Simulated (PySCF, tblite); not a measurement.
**C₄H₆AlF₃S: geometry, infrared bands and NMR shifts**

What infrared bands and NMR shifts should C₄H₆AlF₃S (`CC[S][AlH][C](F)=C(F)F`) show?

The runs use tblite 0.8.0 and PySCF 2.14.0, with density-fitted response routines of our own; the level of theory stands in each step. All values are computed, except where a source is named. Atoms count from 0, in the outputs and in this text.

## 1. Starting geometry

15 atoms, charge 0, multiplicity 1; geometry from: force field or distance geometry start.

Bonds of the start (Å): C0–C1 1.52, C1–S2 1.84, S2–Al3 2.26, Al3–C4 1.96, C4–F5 1.37, C4–C6 1.35, C6–F7 1.38, C6–F8 1.36, C0–H9 1.09, C0–H10 1.10, C0–H11 1.12, C1–H12 1.15, C1–H13 1.08, Al3–H14 1.63.

## 2. Relaxing the molecule with GFN2-xTB

What the job is given:

```
{"job": {"kind": "relax", "xc": "GFN2-xTB", "basis": "xTB"}, "charge": 0, "multiplicity": 1}
C     -2.267000     0.706400    -0.786100
C     -2.369600    -0.734200    -0.310200
S     -0.741100    -1.502500    -0.672100
Al     0.728400    -0.452200     0.685600
C      2.268900     0.577100     0.044800
F      2.150700     1.878400    -0.380600
C      3.508700     0.056600    -0.036300
F      3.746700    -1.239500     0.362000
F      4.575700     0.775300    -0.485800
H     -1.221200     0.887100    -1.042800
H     -2.671300     1.334300     0.028000
H     -2.933200     0.750200    -1.686900
H     -2.505200    -0.670300     0.833200
H     -3.207100    -1.259400    -0.753400
H      0.932300    -1.099400     2.167400
```

The run is started by

```
$ OMP_NUM_THREADS=1 python probes_run.py task.json out
```

This one command runs all jobs of the session in turn.

What it wrote:

```text
step      E/eV     max force
  0    -818.71611    2.341
  1    -818.99063    1.317
  2    -819.14323    0.852
  3    -819.23552    0.873
  4    -819.30972    0.650
  5    -819.33909    0.522
  6    -819.37211    0.657
  7    -819.39168    0.401
  8    -819.40458    0.295
  9    -819.41192    0.223
 10    -819.41909    0.280
 11    -819.42701    0.303
 12    -819.43418    0.232
 13    -819.44004    0.244
 14    -819.44528    0.279
 15    -819.45133    0.249
 16    -819.45859    0.247
 17    -819.46651    0.227
 18    -819.47516    0.298
 19    -819.48614    0.328
 20    -819.50242    0.435
 21    -819.52493    0.515
 22    -819.55133    0.521
 23    -819.57819    0.371
 24    -819.59643    0.328
 25    -819.60974    0.307
 26    -819.62295    0.405
 27    -819.63827    0.395
 28    -819.65262    0.320
 29    -819.66336    0.248
 30    -819.66851    0.169
 31    -819.67638    0.228
 32    -819.68359    0.304
 33    -819.69646    0.445
 34    -819.71118    0.431
 35    -819.72548    0.296
 36    -819.73720    0.243
 37    -819.74798    0.345
 38    -819.75844    0.385
 39    -819.77112    0.272
 40    -819.78384    0.170
 41    -819.78859    0.185
 42    -819.79365    0.192
 43    -819.79893    0.230
 44    -819.80457    0.214
 45    -819.80982    0.194
 46    -819.81431    0.219
 47    -819.81840    0.149
 48    -819.82189    0.154
 49    -819.82512    0.137
 50    -819.82760    0.115
 51    -819.82895    0.091
 52    -819.82969    0.085
 53    -819.83027    0.066
 54    -819.83081    0.052
 55    -819.83136    0.054
 56    -819.83188    0.053
 57    -819.83235    0.050
 58    -819.83286    0.055
 59    -819.83351    0.063
 60    -819.83425    0.060
 61    -819.83492    0.055
 62    -819.83548    0.055
 63    -819.83611    0.063
 64    -819.83697    0.075
 65    -819.83812    0.085
 66    -819.83946    0.082
 67    -819.84094    0.098
 68    -819.84276    0.121
 69    -819.84535    0.143
 70    -819.84872    0.145
 71    -819.85197    0.118
 72    -819.85421    0.091
 73    -819.85543    0.088
 74    -819.85621    0.075
 75    -819.85699    0.071
 76    -819.85789    0.082
 77    -819.85875    0.079
 78    -819.85953    0.080
 79    -819.86027    0.076
 80    -819.86152    0.084
 81    -819.86289    0.116
 82    -819.86463    0.110
 83    -819.86612    0.085
 84    -819.86733    0.083
 85    -819.86862    0.105
 86    -819.87027    0.134
 87    -819.87220    0.119
 88    -819.87367    0.082
 89    -819.87481    0.089
 90    -819.87574    0.089
 91    -819.87713    0.091
 92    -819.87813    0.065
 93    -819.87911    0.068
 94    -819.87958    0.043
 95    -819.87990    0.051
 96    -819.88018    0.044
 97    -819.88039    0.036
 98    -819.88050    0.022
 99    -819.88055    0.016
100    -819.88058    0.014
101    -819.88060    0.010
102    -819.88063    0.009
```

Along the way: (not every step is listed)

| step | energy from step 0 (eV) | largest force (eV/Å) |
| --- | --- | --- |
| 0 | 0.0000 | 2.3414 |
| 1 | -0.2745 | 1.3167 |
| 2 | -0.4271 | 0.8523 |
| 3 | -0.5194 | 0.8729 |
| 4 | -0.5936 | 0.6497 |
| 5 | -0.6230 | 0.5221 |
| 6 | -0.6560 | 0.6568 |
| 7 | -0.6756 | 0.4009 |
| 8 | -0.6885 | 0.2954 |
| 16 | -0.7425 | 0.2469 |
| 24 | -0.8803 | 0.3282 |
| 32 | -0.9675 | 0.3037 |
| 40 | -1.0677 | 0.1701 |
| 48 | -1.1058 | 0.1539 |
| 56 | -1.1158 | 0.0532 |
| 64 | -1.1209 | 0.0747 |
| 72 | -1.1381 | 0.0912 |
| 80 | -1.1454 | 0.0844 |
| 88 | -1.1576 | 0.0823 |
| 96 | -1.1641 | 0.0440 |
| 97 | -1.1643 | 0.0362 |
| 98 | -1.1644 | 0.0218 |
| 99 | -1.1644 | 0.0163 |
| 100 | -1.1645 | 0.0142 |
| 101 | -1.1645 | 0.0099 |
| 102 | -1.1645 | 0.0095 |

Distances of close pairs at the start and the end, largest changes first:

```
   bond  before (Å)  after (Å)  change (Å)
 Al3–F7       3.136      2.017      -1.119
Al3–H14       1.630      1.529      -0.100
 Al3–C4       1.960      2.048      +0.087
 S2–Al3       2.260      2.178      -0.081
 C1–H12       1.153      1.092      -0.061
  C6–F8       1.363      1.314      -0.048
 C0–H11       1.121      1.088      -0.033
  C4–F5       1.374      1.344      -0.030
```

The next job starts from the end point, and lists it.

## 3. Vibrational analysis with GFN2-xTB

What the job is given:

```
{"job": {"kind": "ir", "xc": "GFN2-xTB", "basis": "xTB"}, "charge": 0, "multiplicity": 1}
C     -1.927763     0.626455    -0.446075
C     -2.018428    -0.865217    -0.212481
S     -0.598686    -1.775933    -0.971959
Al     0.675455    -0.510418     0.260659
C      1.976191     0.888426    -0.477119
F      2.218991     2.105721    -0.991675
C      2.994282     0.142972    -0.068899
F      2.596087    -1.100744     0.438596
F      4.304541     0.227937    -0.006631
H     -1.013569     1.023544     0.025401
H     -2.785364     1.135446    -0.008917
H     -1.884418     0.849386    -1.509932
H     -2.043331    -1.094305     0.854802
H     -2.908402    -1.285038    -0.678378
H      0.410000    -0.360240     1.759386
```

What it wrote:

```text
mode    cm-1     km/mol
  1      43.1      2.14
  2      54.8      1.81
  3      63.2      2.53
  4      95.4      3.07
  5     113.4      3.49
  6     153.4      5.28
  7     203.9     37.59
  8     230.6     13.32
  9     266.8      0.23
 10     308.4     12.23
 11     334.2     10.15
 12     360.0     10.51
 13     434.8     42.91
 14     453.6     15.46
 15     500.6     68.49
 16     537.3     20.55
 17     574.0     54.87
 18     620.4    297.38
 19     666.1    140.23
 20     772.2      0.77
 21     881.9    124.63
 22    1006.6      2.26
 23    1008.4      6.49
 24    1013.9    177.36
 25    1074.6      2.22
 26    1179.3    231.44
 27    1208.1      0.25
 28    1244.0     16.82
 29    1389.7      8.93
 30    1446.8      2.29
 31    1447.7      1.90
 32    1463.6      5.10
 33    1699.3    267.28
 34    1857.2    181.60
 35    2841.0    112.44
 36    2950.9      9.35
 37    3008.4      6.24
 38    3016.0     16.63
 39    3032.3      8.54
```

Which atoms move in the most intense modes:

| cm⁻¹ | km/mol | atoms |
| --- | --- | --- |
| 620 | 297.4 | H14 39 %, Al3 18 %, C1 14 %, S2 11 % |
| 666 | 140.2 | C1 40 %, S2 21 %, H14 15 % |
| 882 | 124.6 | C4 33 %, C6 28 %, F7 21 %, F8 15 % |
| 1014 | 177.4 | C6 47 %, F8 27 %, C4 15 % |
| 1179 | 231.4 | C4 59 %, F5 23 %, C6 14 % |
| 1699 | 267.3 | C6 58 %, C4 38 % |
| 1857 | 181.6 | H14 96 % |
| 2841 | 112.4 | H9 93 % |

## 4. Chemical shifts: PBE0/pcSseg-1

Same as in step 3 but for these lines:

```diff
@@ -1,2 +1,2 @@
-{"job": {"kind": "ir", "xc": "GFN2-xTB", "basis": "xTB"}, "charge": 0, "multiplicity": 1}
+{"job": {"kind": "nmr", "xc": "PBE0", "basis": "pcSseg-1"}, "charge": 0, "multiplicity": 1}
 C     -1.927763     0.626455    -0.446075
```

Level: GIAO PBE0/pcSseg-1 NMR shielding, non-relativistic, gas phase.

What it wrote:

```text
coarse grid: 14576 points
cycle   1  E = -1095.1835057038  dE =  1.231e+00  |g| = 7.255e-01  |ddm| = 3.552e+00
cycle   2  E = -1095.0611985542  dE =  1.223e-01  |g| = 1.116e+00  |ddm| = 1.275e+00
cycle   3  E = -1095.2858995189  dE = -2.247e-01  |g| = 1.137e-01  |ddm| = 8.052e-01
cycle   4  E = -1095.2878286436  dE = -1.929e-03  |g| = 6.194e-02  |ddm| = 1.438e-01
cycle   5  E = -1095.2885421325  dE = -7.135e-04  |g| = 1.567e-02  |ddm| = 5.751e-02
cycle   6  E = -1095.2885812589  dE = -3.913e-05  |g| = 5.888e-03  |ddm| = 1.396e-02
cycle   7  E = -1095.2885887431  dE = -7.484e-06  |g| = 1.151e-03  |ddm| = 5.485e-03
final grid: 135512 points
cycle   8  E = -1095.3621938617  dE = -3.932e-05  |g| = 9.326e-03  |ddm| = 2.584e-02
cycle   9  E = -1095.3621733199  dE =  2.054e-05  |g| = 1.374e-02  |ddm| = 1.749e-02
cycle  10  E = -1095.3622128863  dE = -3.957e-05  |g| = 9.887e-04  |ddm| = 1.044e-02
cycle  11  E = -1095.3622130495  dE = -1.631e-07  |g| = 3.719e-04  |ddm| = 9.519e-04
cycle  12  E = -1095.3622130778  dE = -2.831e-08  |g| = 1.357e-04  |ddm| = 4.024e-04
cycle  13  E = -1095.3622130817  dE = -3.944e-09  |g| = 3.177e-05  |ddm| = 1.250e-04
cycle  14  E = -1095.3622130820  dE = -2.383e-10  |g| = 8.410e-06  |ddm| = 3.858e-05
converged SCF energy = -1095.3622130820

GIAO shielding tensors (ppm)
atom      isotropic    diamagn.    paramagn.     s11        s22        s33       span
  0 C      155.461     252.158     -96.697    135.139    152.164    179.079     43.940
  1 C      162.510     251.862     -89.352    144.335    164.115    179.081     34.746
  2 S      643.938    1058.557    -414.620    466.933    643.777    821.103    354.169
  3 Al     409.771     795.389    -385.618    366.536    372.186    490.590    124.054
  4 C       36.744     254.717    -217.974     -8.422     41.847     76.805     85.227
  5 F      377.118     468.880     -91.762    274.272    363.209    493.873    219.601
  6 C       15.429     252.728    -237.299    -70.545     47.093     69.740    140.284
  7 F      332.494     477.770    -145.276    215.801    354.585    427.095    211.294
  8 F      241.119     466.900    -225.781    195.034    238.478    289.845     94.811
  9 H       31.150      32.811      -1.661     26.251     31.755     35.443      9.192
 10 H       29.813      29.284       0.529     24.761     26.423     38.254     13.493
 11 H       29.763      30.697      -0.934     26.993     27.655     34.640      7.646
 12 H       28.818      31.057      -2.239     23.553     27.379     35.522     11.970
 13 H       28.969      29.257      -0.289     22.578     27.263     37.065     14.487
 14 H       27.127      30.035      -2.908     23.322     25.776     32.284      8.962
```

Run time: 59 s. Hardware: 1 thread of Arm Neoverse N1, shared host; peak memory 0.86 GiB.

The references, computed at this level on geometries of the same kind, shield at (ppm): ¹H TMS 31.72, ¹³C TMS 186.9, ¹⁹F CFCl3 170.9, ³³S CS2 504, ²⁷Al AlH4- 490.0. Their shielding less the atom's gives the shift. The references are single molecules in the gas phase. Shifts against hydride references such as AlH4− lie on their own scale. Atoms listed in one row are averaged.

```
       atoms                         environment  σ (ppm)  δ (ppm)
          C6     fully substituted alkene carbon     15.4    171.5
          C4     fully substituted alkene carbon     36.7    150.2
          C0                       methyl carbon    155.5     31.5
          C1                 sp3 CH2 bonded to S    162.5     24.4
         H14                                        27.13     4.59
    H12, H13  hydrogen on an sp3 CH2 bonded to S    28.89     2.82
H9, H10, H11         hydrogen on a methyl carbon    30.24     1.48
          S2              sulfur bonded to C, Al      644     -140
         Al3                                        409.8     80.2
          F8                    vinylic fluorine    241.1    -70.2
          F7                                        332.5   -161.5
          F5                    vinylic fluorine    377.1   -206.2
```

Charges from the same density, by scheme (e):

```csv
atoms,Mulliken,IAO,Hirshfeld,ESP fit
C0,-0.30,-0.39,-0.10,-0.13
C1,-0.39,-0.32,-0.06,-0.20
S2,-0.32,-0.27,-0.17,-0.36
Al3,0.83,0.78,0.37,0.61
C4,-0.09,-0.09,-0.09,-0.29
F5,-0.26,-0.24,-0.08,-0.08
C6,0.50,0.44,0.13,0.41
F7,-0.31,-0.23,0.00,-0.09
F8,-0.21,-0.21,-0.05,-0.13
```

Mayer bond orders: C0–C1 1.03, C1–S2 0.98, S2–Al3 0.96, Al3–C4 0.66, C4–F5 0.93, C4–C6 1.74, C6–F7 0.73, C6–F8 1.05.

## 5. Results

| quantity | value |
| --- | --- |
| strongest single infrared mode (GFN2-xTB) | 620 cm⁻¹, 297 km/mol |
| zero-point energy (GFN2-xTB) | 56.5 kcal/mol |
| ¹³C shifts against TMS (PBE0/pcSseg-1) | 171.5, 150.2, 31.5, 24.4 ppm |
| ¹H shifts against TMS (PBE0/pcSseg-1) | 4.59, 2.82, 1.48 ppm |
| ³³S shifts against CS2 (PBE0/pcSseg-1) | -140 ppm |
| ²⁷Al shifts against AlH4- (PBE0/pcSseg-1) | 80.2 ppm |
| ¹⁹F shifts against CFCl3 (PBE0/pcSseg-1) | -70.2, -161.5, -206.2 ppm |

In words: No mode is imaginary among the 39: a minimum at this level. The strongest single mode, at 620 cm⁻¹, is spread over several atoms, H14, Al3, C1, S2 among them. GFN2-xTB is a fitted tight-binding method: band positions and strengths are rough. Its intensities can rank the bands wrongly. At PBE0/pcSseg-1: Shielding is most anisotropic at S2 (span 354 ppm, paramagnetic term -415 ppm).
